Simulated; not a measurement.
Predict the output of the script below (unnamed code through its Python package).

Script `run_torsion.py`:
```python
"""Rigid torsion scan of CH4BrFSi."""

import dft as az
from ase import Atoms


def main() -> None:
    atoms = Atoms(["F", "C", "Si", "Br", "H", "H", "H", "H"], positions=[
        [-1.1984, 1.4054, 0.0907],
        [-0.3467, 0.6559, -0.563],
        [0.3795, -0.528, 0.5974],
        [-1.174, -0.279, -2.0083],
        [0.3931, 1.3033, -1.0604],
        [1.1384, 0.1896, 1.7035],
        [1.4488, -1.3906, -0.0589],
        [-0.5486, -1.4137, 1.2431],
    ])

    # start the scan from a relaxed geometry
    first = az.Crystal.molecule_from_ase(atoms).calculation()
    first = first.basis(gaussian="def2-SVP")
    first = first.functional("hf")
    first = first.relax(force_tolerance=0.02, max_steps=80)
    atoms.positions = first.run(threads=1, pin="off").report["positions_ang"]

    start = atoms.get_dihedral(0, 1, 2, 5)
    energies = {}
    for turn in range(0, 121, 15):
        turned = atoms.copy()
        turned.set_dihedral(0, 1, 2, 5, start + turn, indices=[2, 5, 6, 7])
        base = az.Crystal.molecule_from_ase(turned).calculation()
        base = base.basis(gaussian="def2-SVP")
        base = base.functional("hf")
        energies[round((start + turn) % 360)] = base.run(threads=1, pin="off").report["free_energy_ev"]
    floor = min(energies.values())
    print("dihedral F0-C1-Si2-H5 (deg)   E - E(min) (kJ/mol)")
    for angle, e in sorted(energies.items()):
        print(f"{angle:8d} {96.485332 * (e - floor):14.3f}  " + "#" * int(30 * (e - floor) / max(max(energies.values()) - floor, 1e-9)))


if __name__ == "__main__":
    main()
```

Output of `python run_torsion.py`:
```text
dihedral F0-C1-Si2-H5 (deg)   E - E(min) (kJ/mol)
       0         13.304  ##############################
      15         11.657  ##########################
      30          7.097  ################
      45          2.401  #####
      60          0.326
     300          0.000
     315          1.596  ###
     330          6.124  #############
     345         10.991  ########################
```

The scan is rigid and the energies are electronic, in a modest basis. With rigid groups the curve can differ much from the relaxed path, the start wasn't checked as a minimum of this torsion, and equivalent turns needn't return to the same energy. Finished in 22 s on 1 thread of Arm Neoverse V2, on a shared host, peak memory 0.28 GiB.
